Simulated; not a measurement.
# ClH3OSn: molecular dynamics

Purpose: to follow the molecule's vibrations and see whether its bonds hold. The start is relaxed first. Runs: 150 steps of 0.5 fs under a Langevin thermostat at 300 K; 150 steps of 1 fs under a Langevin thermostat at 200 K. SMILES of the start: [OH][SnH2][Cl].

Method: RKS PBE0-D4/def2-SVP.

### 1 Starting point

Bond lengths: Sn1–O2 1.960 Å, O2–H3 1.010 Å, Sn1–Cl4 2.410 Å, Sn1–H5 1.739 Å, Sn1–H6 1.739 Å. Angles: Sn1–O2–H3 109.5°, O2–Sn1–Cl4 109.4°, O2–Sn1–H5 109.5°, O2–Sn1–H6 109.5°, Cl4–Sn1–H5 109.5°, Cl4–Sn1–H6 109.5°, H5–Sn1–H6 109.5°.

Coordinates:

```xyz
6

Sn    0.0000    0.0000    0.0000
O     0.0000    0.0000    1.9600
H    -0.9095   -0.2814    2.2971
Cl    2.2726    0.0000   -0.8025
H    -0.8195    1.4198   -0.5794
H    -0.8195   -1.4198   -0.5794
```

### 2 Relaxing the start

Input file input.yaml:

```yaml
crystal:
  periodic: [false, false, false]
  atoms:
    - { symbol: Sn, position_ang: [0.0, 0.0, 0.0] }
    - { symbol: O, position_ang: [0.0, 0.0, 1.96] }
    - { symbol: H, position_ang: [-0.9095, -0.2814, 2.2971] }
    - { symbol: Cl, position_ang: [2.2726, 0.0, -0.8025] }
    - { symbol: H, position_ang: [-0.8195, 1.4198, -0.5794] }
    - { symbol: H, position_ang: [-0.8195, -1.4198, -0.5794] }
basis:
  gaussian: { orbitals: def2-SVP }
hamiltonian:
  xc: pbe0
  dispersion: d4
relax:
  f_tol: 0.02
  max_steps: 40
```

On the command line:

```console
$ dft run input.yaml --threads 1 --pin off --max-ram 2048MiB --backend cpu --events-out ev --progress --plain --runs-dir out
```

What it wrote, shortened:

```text
Warning: RAYON_NUM_THREADS=1 ignored (pool sized by the plan → 1); use --threads N
[...]
Functional definition: PBE0
[...]
843 factors; integrals over basis functions are off by at most 2.6e-4 eV
[...]
mean field -20438.89858107 eV, -751.1156688714 hartree, gradient 2.1e-5 eV, S^2 0.000000; 0 other end points of the search recorded, 0 dependent functions left out
[...]
reference -20438.89860846 eV, -751.1156698778 hartree; 25, 25 occupied and 48, 48 virtual orbitals, 843 factors
relax step   1: F+E_penalty+E_count = -20438.99441857 eV  Δ(F+E_penalty+E_count) = +0.000e0 eV  max|allowed force component| = 1.853e0 eV/Å  Δτ_max = 0.0000 Å  (23 SCF iters, accepted)
[...]
relax step   3: F+E_penalty+E_count = -20439.14604032 eV  Δ(F+E_penalty+E_count) = -3.312e-2 eV  max|allowed force component| = 6.454e-1 eV/Å  Δτ_max = 0.0595 Å  (27 SCF iters, accepted)
[...]
relax step   5: F+E_penalty+E_count = -20439.17611386 eV  Δ(F+E_penalty+E_count) = -8.500e-3 eV  max|allowed force component| = 3.508e-1 eV/Å  Δτ_max = 0.2000 Å  (31 SCF iters, accepted)
[...]
relax step   7: F+E_penalty+E_count = -20439.24698656 eV  Δ(F+E_penalty+E_count) = -1.385e-2 eV  max|allowed force component| = 7.745e-2 eV/Å  Δτ_max = 0.1467 Å  (27 SCF iters, accepted)
[...]
relax step   9: F+E_penalty+E_count = -20439.25126249 eV  Δ(F+E_penalty+E_count) = -1.671e-3 eV  max|allowed force component| = 2.787e-2 eV/Å  Δτ_max = 0.0479 Å  (26 SCF iters, accepted)
[...]
relax step  10: F+E_penalty+E_count = -20439.25160975 eV  Δ(F+E_penalty+E_count) = -3.473e-4 eV  max|allowed force component| = 5.651e-2 eV/Å  Δτ_max = 0.0309 Å  (25 SCF iters, accepted)
[...]
relax step  11: F+E_penalty+E_count = -20439.25181684 eV  Δ(F+E_penalty+E_count) = -2.071e-4 eV  max|allowed force component| = 4.915e-3 eV/Å  Δτ_max = 0.0157 Å  (26 SCF iters, accepted)
843 factors; integrals over basis functions are off by at most 5.5e-4 eV
[...]
mean field -20439.15412728 eV, -751.1250600213 hartree, gradient 2.4e-5 eV, S^2 0.000000; 1 other end points of the search recorded, 0 dependent functions left out
[...]
reference -20439.15415413 eV, -751.1250610079 hartree; 25, 25 occupied and 48, 48 virtual orbitals, 843 factors
Total energy: -20439.25184369 eV, -751.1286510330 hartree
Atom 0 at    -0.196390     0.046651    -0.083970 Å, force    -0.000145     0.000379    -0.002136 eV/Å
Atom 1 at    -0.490261     0.208751     1.862483 Å, force    -0.003525     0.004421    -0.001674 eV/Å
Atom 2 at    -0.103242    -0.518526     2.363529 Å, force     0.003515    -0.004915     0.004229 eV/Å
Atom 3 at     2.123315    -0.167617    -0.429773 Å, force     0.003923    -0.001633     0.000580 eV/Å
Atom 4 at    -0.711028     1.535807    -0.721194 Å, force    -0.002835     0.002625    -0.000904 eV/Å
Atom 5 at    -0.898294    -1.386467    -0.695276 Å, force    -0.000934    -0.000877    -0.000095 eV/Å
Dipole moment:    -0.344368    -0.209846    -0.110487 e Å
```

It took 29 s on 1 thread of Arm Neoverse V2, shared host; peak memory 0.15 GiB.

Relaxation path:

```
step  energy from step 1 (eV)  largest force component (eV/Å)
   1                   0.0000                          1.8531
   2                  -0.1185                          0.8852
   3                  -0.1516                          0.6454
   4                  -0.1732                          0.2272
   5                  -0.1817                          0.3508
   6                  -0.2387                          0.2230
   7                  -0.2526                          0.0774
   8                  -0.2552                          0.0674
   9                  -0.2568                          0.0279
  10                  -0.2572                          0.0565
  11                  -0.2574                          0.0049
```

Step 1 is the start.

After: Bond lengths: Sn1–O2 1.975 Å, O2–H3 0.964 Å, Sn1–Cl4 2.355 Å, Sn1–H5 1.700 Å, Sn1–H6 1.709 Å. Angles: Sn1–O2–H3 113.0°, O2–Sn1–Cl4 107.4°, O2–Sn1–H5 104.6°, O2–Sn1–H6 111.1°, Cl4–Sn1–H5 108.8°, Cl4–Sn1–H6 106.0°, H5–Sn1–H6 118.4°.

### 3 Run 1

150 steps of 0.5 fs under a Langevin thermostat at 300 K, from the relaxed start.

Input file input.yaml:

```yaml
crystal:
  periodic: [false, false, false]
  atoms:
    - { symbol: Sn, position_ang: [-0.19639, 0.046651, -0.08397] }
    - { symbol: O, position_ang: [-0.490261, 0.208751, 1.862483] }
    - { symbol: H, position_ang: [-0.103242, -0.518526, 2.363529] }
    - { symbol: Cl, position_ang: [2.123315, -0.167617, -0.429773] }
    - { symbol: H, position_ang: [-0.711028, 1.535807, -0.721194] }
    - { symbol: H, position_ang: [-0.898294, -1.386467, -0.695276] }
basis:
  gaussian: { orbitals: def2-SVP }
hamiltonian:
  xc: pbe0
  dispersion: d4
md:
  timestep: 0.5
  n_steps: 150
  ensemble: nvt_langevin
  temperature: 300.0
  initial_velocities: maxwell_boltzmann
  seed: 811858
  friction: 0.01
```

On the command line:

```console
$ dft run input.yaml --threads 1 --pin off --max-ram 2048MiB --backend cpu --events-out ev --progress --plain --runs-dir out
```

What it wrote, shortened:

```text
Warning: RAYON_NUM_THREADS=1 ignored (pool sized by the plan → 1); use --threads N
[...]
Functional definition: PBE0
[...]
841 factors; integrals over basis functions are off by at most 2.9e-4 eV
[...]
mean field -20439.15412371 eV, -751.1250598899 hartree, gradient 5.1e-5 eV, S^2 0.000000; 0 other end points of the search recorded, 0 dependent functions left out
[...]
reference -20439.15415066 eV, -751.1250608806 hartree; 25, 25 occupied and 48, 48 virtual orbitals, 841 factors
md step     0: t =     0.00 fs  T =   250.0 K  F+E_penalty+E_count = -20439.25181326 eV  E_kin = 0.193890 eV  (22 SCF iters)
[...]
md step    19: t =     9.50 fs  T =   221.4 K  F+E_penalty+E_count = -20439.17403687 eV  E_kin = 0.171705 eV  (27 SCF iters)
[...]
md step    38: t =    19.00 fs  T =    95.2 K  F+E_penalty+E_count = -20439.09054706 eV  E_kin = 0.073799 eV  (27 SCF iters)
[...]
md step    57: t =    28.50 fs  T =   192.0 K  F+E_penalty+E_count = -20439.10383986 eV  E_kin = 0.148911 eV  (27 SCF iters)
[...]
md step    76: t =    38.00 fs  T =   157.4 K  F+E_penalty+E_count = -20439.06442905 eV  E_kin = 0.122093 eV  (26 SCF iters)
md step    77: t =    38.50 fs  T =   139.5 K  F+E_penalty+E_count = -20439.06013812 eV  E_kin = 0.108206 eV  (27 SCF iters)
```

### 4 More of the same log: dynamics from the start

The log, continued, shortened:

```text
md step    78: t =    39.00 fs  T =   148.8 K  F+E_penalty+E_count = -20439.06394712 eV  E_kin = 0.115403 eV  (27 SCF iters)
[...]
md step    96: t =    48.00 fs  T =   195.9 K  F+E_penalty+E_count = -20439.05460200 eV  E_kin = 0.151920 eV  (26 SCF iters)
[...]
md step   114: t =    57.00 fs  T =   305.7 K  F+E_penalty+E_count = -20439.12829978 eV  E_kin = 0.237120 eV  (26 SCF iters)
[...]
md step   132: t =    66.00 fs  T =   255.0 K  F+E_penalty+E_count = -20439.07177797 eV  E_kin = 0.197803 eV  (25 SCF iters, 3 dispersion substeps)
[...]
md step   149: t =    74.50 fs  T =   391.8 K  F+E_penalty+E_count = -20439.13736492 eV  E_kin = 0.303839 eV  (26 SCF iters, 3 dispersion substeps)
[...]
md step   150: t =    75.00 fs  T =   447.3 K  F+E_penalty+E_count = -20439.17628084 eV  E_kin = 0.346924 eV  (24 SCF iters, 3 dispersion substeps)
Total energy: -20439.17630761 eV, -751.1258751335 hartree
Atom 0 at    -0.187187     0.028552     0.030025 Å, force     0.361119    -0.307119    -0.034983 eV/Å
Atom 1 at    -0.539299     0.333144     1.962696 Å, force    -0.997227     0.421481    -1.136210 eV/Å
Atom 2 at     0.221562     0.094584     2.458230 Å, force     1.193520    -0.374981     0.947681 eV/Å
Atom 3 at     2.150694    -0.196322    -0.356466 Å, force    -0.269082     0.161421     0.202657 eV/Å
Atom 4 at    -0.747525     1.317657    -0.899351 Å, force    -0.090844     0.310117     0.003848 eV/Å
Atom 5 at    -0.749010    -1.500509    -0.427161 Å, force    -0.197487    -0.210919     0.017007 eV/Å
Dipole moment:    -0.244838    -0.037276    -0.070393 e Å
```

Run time: 5.9 min. Hardware: 1 thread of Arm Neoverse V2, shared host; peak memory 0.15 GiB.

### 5 What the atoms did

One step in 8; energies are changes from step 0:

```
time (fs)  T (K)  potential energy change (meV/atom)
      0.0    250                                 0.0
      4.0    143                                13.3
      8.0    270                                 4.6
     12.0    103                                25.6
     16.0    195                                15.1
     20.0     81                                29.8
     24.0    277                                10.4
     28.0    187                                24.8
     32.0    247                                16.7
     36.0    207                                22.0
     40.0    226                                24.5
     44.0    144                                33.7
     48.0    196                                32.9
     52.0    295                                16.1
     56.0    277                                24.2
     60.0    296                                23.4
     64.0    235                                35.1
     68.0    408                                15.9
     72.0    341                                32.3
     75.0    447                                12.6
```

time (fs), T (K) and a bar:
```
      0.0        250 ##############
      3.5        154 ######
      6.5        222 ############
     10.0        192 #########
     13.0        104 ##
     16.5        188 #########
     19.5         82 
     23.0        197 #########
     26.0        261 ###############
     29.5        195 #########
     32.5        308 ###################
     36.0        207 ##########
     39.0        149 #####
     42.5        272 ################
     45.5        138 #####
     49.0        273 ################
     52.0        295 #################
     55.5        261 ###############
     58.5        402 ##########################
     62.0        195 #########
     65.0        184 ########
     68.5        398 ##########################
     71.5        325 ####################
     75.0        447 ##############################
```

### 6 Frames from the trajectory

Extended XYZ, with forces in eV/Å:

```xyz
6
time_fs=9.5 T=221 dE=0.0778
Sn   -0.200    0.038   -0.090   -0.299   -0.884    0.370
O    -0.490    0.227    1.890    0.671   -0.549   -0.241
H     0.106   -0.406    2.352   -0.594    0.625   -0.389
Cl    2.120   -0.165   -0.409    0.109    0.040    0.004
H    -0.703    1.459   -0.886   -0.077   -0.070    0.120
H    -0.824   -1.557   -0.569    0.191    0.839    0.136
6
time_fs=19.0 T=95 dE=0.1613
Sn   -0.204    0.030   -0.092    0.587    0.994    1.392
O    -0.484    0.243    1.906    0.797   -0.462   -0.367
H     0.191   -0.294    2.388   -0.751    0.616   -0.585
Cl    2.115   -0.172   -0.386    0.253    0.042   -0.014
H    -0.640    1.431   -0.931   -0.205    0.072    0.076
H    -0.723   -1.463   -0.438   -0.681   -1.262   -0.501
6
time_fs=28.0 T=187 dE=0.1489
Sn   -0.201    0.019   -0.077   -0.513   -1.623    0.102
O    -0.477    0.251    1.877    0.827   -0.458    0.508
H     0.199   -0.222    2.428   -0.874    0.606   -0.846
Cl    2.121   -0.175   -0.368    0.104   -0.011   -0.040
H    -0.720    1.392   -0.912   -0.118    0.179   -0.005
H    -0.937   -1.606   -0.544    0.575    1.308    0.281
6
time_fs=37.5 T=157 dE=0.1793
Sn   -0.199    0.001   -0.059    0.810    1.875   -0.412
O    -0.487    0.269    1.841    0.281   -0.098    0.998
H     0.217   -0.164    2.351   -0.288    0.178   -0.005
Cl    2.143   -0.174   -0.350   -0.196   -0.002    0.008
H    -0.828    1.388   -0.842    0.204    0.051    0.074
H    -0.917   -1.315   -0.577   -0.810   -2.005   -0.663
6
time_fs=47.0 T=185 dE=0.2058
Sn   -0.193    0.000   -0.043   -0.802   -0.820   -1.465
O    -0.498    0.300    1.857   -0.920    0.460   -0.180
H     0.214   -0.076    2.341    1.028   -0.575    1.054
Cl    2.155   -0.171   -0.351   -0.344   -0.005    0.047
H    -0.833    1.446   -0.739    0.230   -0.251   -0.030
H    -1.016   -1.540   -0.673    0.808    1.192    0.575
6
time_fs=56.0 T=277 dE=0.1451
Sn   -0.189    0.005   -0.029    0.759    1.166    0.967
O    -0.507    0.314    1.907   -1.823    0.710   -1.792
H     0.148    0.047    2.500    1.833   -0.810    1.471
Cl    2.142   -0.172   -0.344   -0.027    0.017    0.019
H    -0.717    1.436   -0.725   -0.120    0.276   -0.233
H    -0.800   -1.410   -0.509   -0.622   -1.359   -0.432
6
time_fs=65.5 T=211 dE=0.2221
Sn   -0.188    0.014   -0.003   -0.030   -0.741    0.314
O    -0.525    0.323    1.958   -2.402    0.779   -2.906
H     0.126    0.106    2.562    2.405   -0.867    1.858
Cl    2.140   -0.177   -0.349    0.016    0.070    0.102
H    -0.651    1.445   -0.857   -0.089   -0.365    0.258
H    -0.731   -1.628   -0.516    0.100    1.124    0.373
6
time_fs=75.0 T=447 dE=0.0755
Sn   -0.187    0.029    0.030    0.361   -0.307   -0.035
O    -0.539    0.333    1.963   -0.997    0.421   -1.136
H     0.222    0.095    2.458    1.194   -0.375    0.948
Cl    2.151   -0.196   -0.356   -0.269    0.161    0.203
H    -0.748    1.318   -0.899   -0.091    0.310    0.004
H    -0.749   -1.500   -0.427   -0.198   -0.211    0.017
```

On run 1: Against a set 300 K the second half averages 269 K with a spread of 81 K. The bonding pattern survives the run.

[end of part 1 of 2]
